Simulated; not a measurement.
I need a ladder of methods at one geometry of C2H5BSi, SMILES B1C=C[SiH2]1. Use the program's Python interface. Use (for the species named): MP2, def2-SVP basis, multiplicity 1. The script varies method: mp2, ccsd, ccsd_t.

| atom | x (Å) | y (Å) | z (Å) |
| --- | --- | --- | --- |
| B | -0.7600 | 0.7339 | -0.4319 |
| C | 0.7919 | 0.8779 | -0.3504 |
| C | 1.0209 | -0.3351 | 0.2324 |
| Si | -0.6030 | -0.8357 | 0.3288 |
| H | -1.6796 | 1.4584 | -0.8619 |
| H | 1.4594 | 1.6936 | -0.6670 |
| H | 1.9959 | -0.8250 | 0.5622 |
| H | -0.9498 | -1.9442 | -0.5809 |
| H | -1.1871 | -0.8702 | 1.7516 |

Script `c2h5bsi.py`:
```python
'''One geometry of C2H5BSi, method by method.'''

import dft as az

GEOMETRY = '''
B    -0.76000    0.73390   -0.43190
C     0.79190    0.87790   -0.35040
C     1.02090   -0.33510    0.23240
Si   -0.60300   -0.83570    0.32880
H    -1.67960    1.45840   -0.86190
H     1.45940    1.69360   -0.66700
H     1.99590   -0.82500    0.56220
H    -0.94980   -1.94420   -0.58090
H    -1.18710   -0.87020    1.75160
'''


def main() -> None:
    geometry = az.Crystal.molecule()
    for line in GEOMETRY.strip().splitlines():
        symbol, *xyz = line.split()
        geometry = geometry.atom(symbol, [float(v) for v in xyz])

    model = geometry.calculation().basis(gaussian='def2-SVP')

    methods = ['mp2', 'ccsd', 'ccsd_t']
    reports = [model.correlation(m).run().report for m in methods]
    print(f'Hartree-Fock reference {reports[0]["reference_energy_ev"] / 27.211386246:.6f} Ha')
    best = reports[-1]['free_energy_ev'] - reports[-1]['reference_energy_ev']
    for method, each in zip(methods, reports):
        gained = each['free_energy_ev'] - each['reference_energy_ev']
        print(f'{method:8s} total {each["free_energy_ev"] / 27.211386246:.6f} Ha  correlation {gained:9.4f} eV  ({100 * gained / best:.1f} % of the last)')


if __name__ == '__main__':
    main()
```

`python c2h5bsi.py` gives:
```text
Hartree-Fock reference -391.966566 Ha
mp2      total -392.401841 Ha  correlation  -11.8444 eV  (86.9 % of the last)
ccsd     total -392.448844 Ha  correlation  -13.1235 eV  (96.3 % of the last)
ccsd_t   total -392.467505 Ha  correlation  -13.6313 eV  (100.0 % of the last)
```

Caveats:
- Total energies depend on the basis set; only differences at equal settings carry meaning.
- The geometry is a force-field or estimated start, not a minimum of this method, and the basis set is short of its limit. A lower total doesn't mark the better method: functionals have no common bound, and MP2 and coupled cluster aren't variational.
- Inner cores stay frozen, so this is valence correlation.
- Finished in 8.3 s on 1 thread of Arm Neoverse V2, on a shared host, peak memory 0.32 GiB.

(Lines on the test bed's own set-up are left out of the output.)
